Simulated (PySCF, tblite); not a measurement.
**C₆H₁₄BNO₂: geometry, infrared bands and NMR shifts**

What infrared bands and NMR shifts should C₆H₁₄BNO₂ (`CCOB(OC)C1CNC1`) show?

The runs use tblite 0.8.0 and PySCF 2.14.0, with density-fitted response routines of our own; the level of theory stands in each step. All values are computed, except where a source is named. Atoms are numbered from 0 throughout.

## (1) Starting geometry

24 atoms, charge 0, multiplicity 1; geometry from: force field or distance geometry start.

Bonds of the start (Å): C0–C1 1.54, C1–O2 1.41, O2–B3 1.49, B3–O4 1.46, O4–C5 1.40, B3–C6 1.61, C6–C7 1.52, C7–N8 1.47, N8–C9 1.46, C9–C6 1.52, C0–H10 1.11, C0–H11 1.10, C0–H12 1.10, C1–H13 1.11, C1–H14 1.11, C5–H15 1.13, C5–H16 1.11, C5–H17 1.11, C6–H18 1.12, C7–H19 1.12, C7–H20 1.10, N8–H21 1.05, C9–H22 1.11, C9–H23 1.12.

## (2) Optimising the geometry with GFN2-xTB

Job settings and geometry (Å):

```
{"job": {"kind": "relax", "xc": "GFN2-xTB", "basis": "xTB"}, "charge": 0, "multiplicity": 1}
C      2.892300    -1.591400     0.148300
C      1.718700    -0.789300    -0.440200
O      1.215500     0.053800     0.571200
B      0.053600     0.802100     0.007000
O      0.283100     2.035600    -0.734800
C      0.307400     3.115800     0.158600
C     -1.450700     0.278600     0.236700
C     -1.598800    -1.080600     0.907700
N     -2.188700    -1.693900    -0.291100
C     -2.063100    -0.404400    -0.971700
H      2.529600    -2.204000     1.004200
H      3.677400    -0.901500     0.499100
H      3.298700    -2.260400    -0.617700
H      0.960700    -1.522700    -0.789100
H      2.105500    -0.196700    -1.294500
H      1.143700     3.018500     0.906600
H      0.493200     4.051600    -0.410000
H     -0.664000     3.233100     0.687000
H     -2.124800     1.043200     0.691800
H     -2.315300    -1.058200     1.763600
H     -0.656100    -1.585400     1.174900
H     -3.211800    -1.862400    -0.108700
H     -1.365600    -0.486300    -1.834600
H     -3.052300     0.024900    -1.256600
```

Launch:

```sh
> OMP_NUM_THREADS=1 python probes_run.py task.json out
```

This one command runs all jobs of the session in turn.

Standard output:

```text
step      E/eV     max force
  0    -877.66012    3.010
  1    -877.99263    1.883
  2    -878.11838    0.811
  3    -878.16346    0.654
  4    -878.20510    0.279
  5    -878.22145    0.336
  6    -878.25313    0.373
  7    -878.26862    0.324
  8    -878.28301    0.255
  9    -878.29592    0.266
 10    -878.31445    0.366
 11    -878.33861    0.509
 12    -878.37042    0.473
 13    -878.40541    0.448
 14    -878.43920    0.452
 15    -878.47329    0.462
 16    -878.50889    0.568
 17    -878.54583    0.448
 18    -878.58477    0.425
 19    -878.62632    0.460
 20    -878.66673    0.380
 21    -878.69346    0.771
 22    -878.73711    0.505
 23    -878.76774    0.369
 24    -878.79794    0.338
 25    -878.82270    0.321
 26    -878.85196    0.409
 27    -878.88359    0.383
 28    -878.91667    0.436
 29    -878.95327    0.494
 30    -878.99072    0.494
 31    -879.03587    0.423
 32    -879.06550    0.343
 33    -879.08828    0.290
 34    -879.10237    0.260
 35    -879.11212    0.237
 36    -879.11912    0.209
 37    -879.12608    0.247
 38    -879.13484    0.227
 39    -879.14228    0.221
 40    -879.15185    0.180
 41    -879.16235    0.231
 42    -879.17431    0.267
 43    -879.18638    0.259
 44    -879.19797    0.221
 45    -879.20936    0.288
 46    -879.22172    0.278
 47    -879.23343    0.190
 48    -879.24296    0.184
 49    -879.25015    0.159
 50    -879.25550    0.187
 51    -879.25947    0.142
 52    -879.26219    0.124
 53    -879.26426    0.113
 54    -879.26636    0.101
 55    -879.26858    0.093
 56    -879.27033    0.074
 57    -879.27258    0.109
 58    -879.27577    0.148
 59    -879.28065    0.152
 60    -879.28667    0.144
 61    -879.29275    0.154
 62    -879.29819    0.146
 63    -879.30306    0.147
 64    -879.30732    0.150
 65    -879.30984    0.168
 66    -879.31313    0.144
 67    -879.31549    0.100
 68    -879.31739    0.073
 69    -879.31837    0.065
 70    -879.31923    0.060
 71    -879.31999    0.058
 72    -879.32095    0.053
 73    -879.32186    0.059
 74    -879.32266    0.065
 75    -879.32351    0.078
 76    -879.32479    0.083
 77    -879.32663    0.091
 78    -879.32867    0.095
 79    -879.33015    0.123
 80    -879.33170    0.076
 81    -879.33276    0.057
 82    -879.33387    0.061
 83    -879.33463    0.048
 84    -879.33510    0.044
 85    -879.33554    0.047
 86    -879.33603    0.042
 87    -879.33651    0.046
 88    -879.33691    0.039
 89    -879.33725    0.036
 90    -879.33756    0.034
 91    -879.33786    0.031
 92    -879.33810    0.030
 93    -879.33833    0.030
 94    -879.33857    0.035
 95    -879.33886    0.035
 96    -879.33913    0.035
 97    -879.33937    0.027
 98    -879.33956    0.028
 99    -879.33973    0.028
100    -879.33987    0.026
101    -879.34001    0.024
102    -879.34017    0.025
103    -879.34036    0.027
104    -879.34058    0.034
105    -879.34082    0.036
106    -879.34108    0.041
107    -879.34141    0.047
108    -879.34182    0.043
109    -879.34231    0.058
110    -879.34284    0.058
111    -879.34347    0.054
112    -879.34411    0.053
113    -879.34486    0.052
114    -879.34543    0.064
115    -879.34595    0.050
116    -879.34639    0.049
117    -879.34712    0.050
118    -879.34770    0.051
119    -879.34832    0.045
120    -879.34878    0.042
121    -879.34921    0.056
122    -879.34958    0.041
123    -879.34990    0.046
124    -879.35031    0.040
125    -879.35068    0.045
126    -879.35121    0.048
127    -879.35172    0.057
128    -879.35231    0.070
129    -879.35299    0.071
130    -879.35386    0.065
131    -879.35487    0.070
132    -879.35589    0.083
133    -879.35300    0.285
134    -879.35747    0.067
135    -879.35817    0.052
136    -879.35975    0.071
137    -879.36026    0.064
138    -879.36082    0.055
139    -879.36166    0.042
140    -879.36218    0.052
141    -879.36264    0.051
142    -879.36320    0.058
143    -879.36368    0.048
144    -879.36409    0.047
145    -879.36450    0.053
146    -879.36499    0.057
147    -879.36559    0.059
148    -879.36649    0.075
149    -879.36785    0.082
150    -879.36951    0.096
151    -879.36828    0.225
152    -879.37207    0.110
153    -879.37326    0.090
154    -879.37709    0.154
155    -879.37899    0.100
156    -879.38027    0.075
157    -879.38283    0.091
158    -879.38380    0.097
159    -879.38470    0.076
160    -879.38653    0.056
161    -879.38708    0.050
162    -879.38784    0.044
163    -879.38816    0.045
164    -879.38839    0.039
165    -879.38854    0.037
166    -879.38873    0.036
167    -879.38889    0.038
168    -879.38908    0.028
169    -879.38922    0.029
170    -879.38935    0.028
171    -879.38950    0.029
172    -879.38971    0.030
173    -879.38998    0.034
174    -879.39033    0.052
175    -879.39078    0.057
176    -879.39140    0.070
177    -879.39221    0.073
178    -879.39321    0.094
179    -879.39452    0.117
180    -879.39608    0.123
181    -879.39754    0.137
182    -879.39892    0.100
183    -879.39989    0.243
184    -879.40099    0.086
185    -879.40253    0.105
186    -879.40363    0.129
187    -879.40454    0.115
188    -879.40531    0.075
189    -879.40573    0.039
190    -879.40593    0.067
191    -879.40621    0.043
192    -879.40645    0.024
193    -879.40661    0.027
194    -879.40676    0.025
195    -879.40692    0.028
196    -879.40705    0.021
197    -879.40714    0.014
198    -879.40719    0.011
199    -879.40723    0.013
200    -879.40726    0.009
```

Along the way: (not every step is listed)

```
step  energy from step 0 (eV)  largest force (eV/Å)
   0                   0.0000                3.0095
   1                  -0.3325                1.8833
   2                  -0.4583                0.8109
   3                  -0.5033                0.6545
   4                  -0.5450                0.2793
   5                  -0.5613                0.3356
   6                  -0.5930                0.3730
   7                  -0.6085                0.3239
   8                  -0.6229                0.2548
  26                  -1.1918                0.4089
  44                  -1.5379                0.2209
  62                  -1.6381                0.1456
  80                  -1.6716                0.0761
  98                  -1.6794                0.0275
 116                  -1.6863                0.0493
 134                  -1.6974                0.0674
 152                  -1.7120                0.1102
 170                  -1.7292                0.0281
 188                  -1.7452                0.0747
 195                  -1.7468                0.0279
 196                  -1.7469                0.0211
 197                  -1.7470                0.0141
 198                  -1.7471                0.0114
 199                  -1.7471                0.0135
 200                  -1.7471                0.0092
```

Close pairs (by a distance rule), those that changed most:

```
  bond  before (Å)  after (Å)  change (Å)
 O2–B3       1.493      1.346      -0.147
 B3–O4       1.458      1.363      -0.095
N8–H21       1.053      1.014      -0.039
C5–H15       1.126      1.094      -0.032
 C6–C9       1.517      1.548      +0.031
C0–H10       1.113      1.087      -0.026
C6–H18       1.116      1.093      -0.023
C5–H17       1.112      1.091      -0.021
```

The final coordinates are the input of the step that follows.

## (3) Harmonic vibrations with GFN2-xTB

Job settings and geometry (Å):

```
{"job": {"kind": "ir", "xc": "GFN2-xTB", "basis": "xTB"}, "charge": 0, "multiplicity": 1}
C      3.210455    -1.140787     0.404141
C      2.178518    -1.036270    -0.712681
O      0.866102    -0.967062    -0.186463
B      0.190247     0.184041    -0.016763
O      0.791866     1.356352    -0.364758
C      0.209677     2.628248    -0.244689
C     -1.300606     0.094604     0.573493
C     -1.911491    -1.312037     0.726070
N     -2.803930    -1.052569    -0.407730
C     -2.446384     0.365359    -0.431478
H      2.999210    -2.005961     1.027292
H      3.176771    -0.248667     1.024043
H      4.205825    -1.242727    -0.020156
H      2.212161    -1.932549    -1.341722
H      2.380052    -0.153984    -1.328201
H      0.567969     3.108554     0.670742
H      0.524361     3.225144    -1.103395
H     -0.880228     2.581198    -0.218361
H     -1.392913     0.697643     1.480466
H     -2.413299    -1.473459     1.686682
H     -1.228365    -2.139116     0.529777
H     -3.784793    -1.257269    -0.255237
H     -2.147165     0.691186    -1.431843
H     -3.215775     1.049892    -0.051674
```

Standard output:

```text
mode    cm-1     km/mol
  1     -49.9      0.03
  2      -8.9      0.12
  3      57.6      2.49
  4      79.7      2.56
  5      93.0      2.19
  6     141.6      0.99
  7     156.3      2.26
  8     173.1      2.11
  9     206.0      2.12
 10     221.5      2.15
 11     286.7      0.74
 12     405.5      7.19
 13     462.8      1.07
 14     472.8     16.33
 15     575.9     38.73
 16     661.7      8.03
 17     703.6     50.22
 18     832.0      3.72
 19     876.3     30.35
 20     882.0      4.07
 21     916.5      3.30
 22    1007.5     45.43
 23    1014.8     27.68
 24    1040.6     16.70
 25    1059.6     31.37
 26    1075.0      2.12
 27    1080.7      7.88
 28    1103.7     11.34
 29    1108.9     14.12
 30    1122.1      2.98
 31    1134.1     10.51
 32    1144.2     11.22
 33    1155.9     19.80
 34    1158.0     11.24
 35    1204.1     42.06
 36    1216.6    206.84
 37    1247.6     75.44
 38    1251.3    103.04
 39    1275.5     69.43
 40    1279.2    279.85
 41    1287.1    128.27
 42    1311.0     29.16
 43    1337.7     44.64
 44    1394.9      4.70
 45    1413.3      8.14
 46    1464.2      3.34
 47    1478.2      7.73
 48    1478.9      7.53
 49    1479.7      2.94
 50    1480.9      3.63
 51    1491.9      2.56
 52    1495.2      2.76
 53    2866.6     86.52
 54    2892.7     81.76
 55    2923.3     33.55
 56    2936.6     22.37
 57    2938.0     65.16
 58    2940.7     24.17
 59    2945.8    108.47
 60    2971.8     28.31
 61    2980.2     31.87
 62    2981.5     43.70
 63    3042.3     30.89
 64    3045.6     30.16
 65    3048.6     25.08
 66    3379.3     24.93
```

The strongest bands and the atoms that carry them (share of the mass-weighted mode):

```
cm⁻¹  km/mol                                  atoms
1217   206.8             O4 27 %, H18 21 %, B3 20 %
1248    75.4  H20 15 %, H19 13 %, H22 13 %, C7 12 %
1251   103.0            H13 27 %, H14 14 %, B3 11 %
1279   279.9    B3 29 %, H14 21 %, O2 18 %, C6 11 %
1287   128.3             C6 15 %, H18 12 %, B3 11 %
2867    86.5                               H23 85 %
2893    81.8                               H19 88 %
2946   108.5                               H18 85 %
```

## (4) NMR shieldings: PBE0/pcSseg-1

Settings changed since step 3:

```diff
@@ -1,2 +1,2 @@
-{"job": {"kind": "ir", "xc": "GFN2-xTB", "basis": "xTB"}, "charge": 0, "multiplicity": 1}
+{"job": {"kind": "nmr", "xc": "PBE0", "basis": "pcSseg-1"}, "charge": 0, "multiplicity": 1}
 C      3.210455    -1.140787     0.404141
```

Method: GIAO PBE0/pcSseg-1 NMR shielding, non-relativistic, gas phase.

Standard output:

```text
coarse grid: 19520 points
cycle   1  E = -466.3583252778  dE =  1.320e+00  |g| = 8.233e-01  |ddm| = 4.177e+00
cycle   2  E = -466.2452298141  dE =  1.131e-01  |g| = 1.152e+00  |ddm| = 1.527e+00
cycle   3  E = -466.4893668054  dE = -2.441e-01  |g| = 9.766e-02  |ddm| = 9.311e-01
cycle   4  E = -466.4908643645  dE = -1.498e-03  |g| = 4.416e-02  |ddm| = 9.004e-02
cycle   5  E = -466.4912778173  dE = -4.135e-04  |g| = 1.023e-02  |ddm| = 3.695e-02
cycle   6  E = -466.4912930648  dE = -1.525e-05  |g| = 4.939e-03  |ddm| = 9.248e-03
cycle   7  E = -466.4912974480  dE = -4.383e-06  |g| = 6.400e-04  |ddm| = 3.227e-03
final grid: 187072 points
cycle   8  E = -466.5681258705  dE = -5.604e-05  |g| = 1.397e-02  |ddm| = 3.516e-02
cycle   9  E = -466.5680931010  dE =  3.277e-05  |g| = 1.934e-02  |ddm| = 2.213e-02
cycle  10  E = -466.5681660480  dE = -7.295e-05  |g| = 1.487e-03  |ddm| = 1.279e-02
cycle  11  E = -466.5681665105  dE = -4.625e-07  |g| = 2.393e-04  |ddm| = 1.328e-03
cycle  12  E = -466.5681665211  dE = -1.056e-08  |g| = 7.179e-05  |ddm| = 2.177e-04
cycle  13  E = -466.5681665221  dE = -1.007e-09  |g| = 2.776e-05  |ddm| = 7.973e-05
cycle  14  E = -466.5681665223  dE = -1.584e-10  |g| = 8.126e-06  |ddm| = 2.511e-05
converged SCF energy = -466.5681665223

GIAO shielding tensors (ppm)
atom      isotropic    diamagn.    paramagn.     s11        s22        s33       span
  0 C      166.577     247.928     -81.351    147.354    166.236    186.140     38.786
  1 C      124.764     241.937    -117.173     90.064    116.405    167.824     77.760
  2 O      196.207     399.289    -203.082     76.391    192.042    320.186    243.795
  3 B       71.931     197.131    -125.199     59.227     69.941     86.625     27.398
  4 O      235.720     398.893    -163.173     69.135    290.621    347.404    278.269
  5 C      131.985     244.110    -112.125    105.331    107.984    182.641     77.310
  6 C      167.596     251.055     -83.459    153.352    167.598    181.837     28.484
  7 C      135.344     245.946    -110.602    112.595    124.469    168.968     56.374
  8 N      236.783     320.707     -83.924    183.335    256.370    270.643     87.308
  9 C      134.660     247.716    -113.056    110.030    124.745    169.206     59.176
 10 H       30.297      29.330       0.967     26.649     28.617     35.627      8.978
 11 H       30.555      30.926      -0.372     26.368     30.462     34.834      8.466
 12 H       30.789      26.534       4.256     26.881     27.467     38.019     11.138
 13 H       27.704      29.269      -1.565     22.296     27.636     33.181     10.885
 14 H       26.956      30.943      -3.987     22.495     27.951     30.423      7.928
 15 H       27.936      29.231      -1.296     24.093     25.317     34.397     10.304
 16 H       27.834      28.487      -0.653     23.627     25.767     34.108     10.481
 17 H       28.240      30.915      -2.676     23.406     29.040     32.274      8.868
 18 H       29.590      33.848      -4.258     25.754     29.991     33.026      7.272
 19 H       27.778      31.128      -3.350     24.792     26.618     31.925      7.134
 20 H       27.506      31.405      -3.899     23.592     27.236     31.690      8.099
 21 H       31.281      31.245       0.036     23.945     29.097     40.800     16.855
 22 H       28.075      31.269      -3.194     24.446     27.406     32.372      7.926
 23 H       27.537      30.880      -3.343     24.330     27.099     31.182      6.851
```

Run time: 42 s. Hardware: 1 thread of Intel Xeon 6975P-C, shared host; peak memory 1.1 GiB.

Shifts follow as δ = σ(reference) − σ, with reference shieldings (ppm) from runs at the same level and on the same kind of geometry: 1H TMS 31.72, 13C TMS 186.9, 15N NH3 267.7, 17O H2O 336.1, 11B BF3·OEt2 100.1. The references are single molecules in the gas phase, so shifts against H2O, NH3, PH3, H3PO4 or CFCl3 are not on the usual liquid scales and can be off by tens of ppm. Atoms listed in one row are averaged.

```
        atoms                              environment  σ (ppm)  δ (ppm)  δ scaled to CDCl3
           C1                      sp3 CH2 bonded to O    124.8     62.2               58.8
           C5                methyl carbon bonded to O    132.0     54.9               51.7
       C7, C9                      sp3 CH2 bonded to N    135.0     51.9               48.8
           C0                            methyl carbon    166.6     20.3               17.9
           C6                       sp3 CH bonded to B    167.6     19.3               17.0
     H13, H14       hydrogen on an sp3 CH2 bonded to O    27.33     4.39               4.24
     H19, H23       hydrogen on an sp3 CH2 bonded to N    27.66     4.06               3.93
     H20, H22       hydrogen on an sp3 CH2 bonded to N    27.79     3.93               3.81
H15, H16, H17  hydrogen on a methyl carbon bonded to O    28.00     3.71               3.61
          H18        hydrogen on an sp3 CH bonded to B    29.59     2.13               2.11
H10, H11, H12              hydrogen on a methyl carbon    30.55     1.17               1.21
          H21            hydrogen on an amine nitrogen    31.28     0.44                  –
           O2                    oxygen bonded to C, B    196.2    139.9                  –
           O4                    oxygen bonded to C, B    235.7    100.4                  –
           B3                   boron bonded to C, 2 O     71.9     28.1                  –
           N8                           amine nitrogen    236.8     30.9                  –
```

The scaled column applies a straight-line fit of computed shieldings to shifts measured in CDCl3 (root-mean-square error 0.16 ppm for H, 1.9 ppm for C).

The run also stored atomic charges by several schemes (e):

```
 atoms  Mulliken    IAO  Hirshfeld  ESP fit
    C0     -0.31  -0.43      -0.12    -0.41
    C1      0.04  -0.04       0.01     0.34
    O2     -0.50  -0.39      -0.16    -0.43
    B3      0.74   0.47       0.24     0.57
    O4     -0.53  -0.41      -0.17    -0.30
    C5     -0.02  -0.19      -0.03    -0.14
    C6     -0.61  -0.29      -0.11    -0.46
C7, C9      0.04  -0.14      -0.03     0.36
    N8     -0.49  -0.44      -0.19    -0.81
```

Mayer bond orders: C0–C1 1.07, C1–O2 0.86, O2–B3 1.19, B3–O4 1.12, O4–C5 0.90, B3–C6 0.86, C6–C7 1.03, C7–N8 0.98, N8–C9 0.99, C9–C6 1.02.

Ring of atoms C6, C7, N8, C9: NICS(0) 0.3, NICS(1) 1.5, NICS(1)zz 4.5 ppm (means of both faces).

## (5) Outcome

| quantity | value |
| --- | --- |
| strongest single infrared mode (GFN2-xTB) | 1279 cm⁻¹, 280 km/mol |
| zero-point energy (GFN2-xTB) | 127.1 kcal/mol |
| 13C shifts against TMS (PBE0/pcSseg-1, means over atoms taken as alike) | 62.2, 54.9, 51.9, 20.3, 19.3 ppm |
| 1H shifts against TMS (PBE0/pcSseg-1, means over atoms taken as alike) | 4.39, 4.06, 3.93, 3.71, 2.13, 1.17, 0.44 ppm |
| 17O shifts against H2O (PBE0/pcSseg-1) | 139.9, 100.4 ppm |
| 11B shifts against BF3·OEt2 (PBE0/pcSseg-1) | 28.1 ppm |
| 15N shifts against NH3 (PBE0/pcSseg-1) | 30.9 ppm |

Relaxing lowered the energy by 1.747 eV in 200 steps; the close pair that moved most is O2–B3, from 1.493 to 1.346 Å. The lowest mode is imaginary (50i cm⁻¹), so the xTB geometry is not a minimum. Unscaled tight-binding wavenumbers are off by several per cent, some by more. Its intensities can rank the bands wrongly. C1 (sp3 CH2 bonded to O) lies farthest downfield among carbon, at 62.2 ppm; pulled downfield by the heteroatom. H13, H14 (mean) (hydrogen on an sp3 CH2 bonded to O) lies farthest downfield among hydrogen, at 4.39 ppm; its carbon carries O, hence the downfield position. At PBE0/pcSseg-1: The largest span, 278 ppm, is at O4, where the paramagnetic term is -163 ppm.
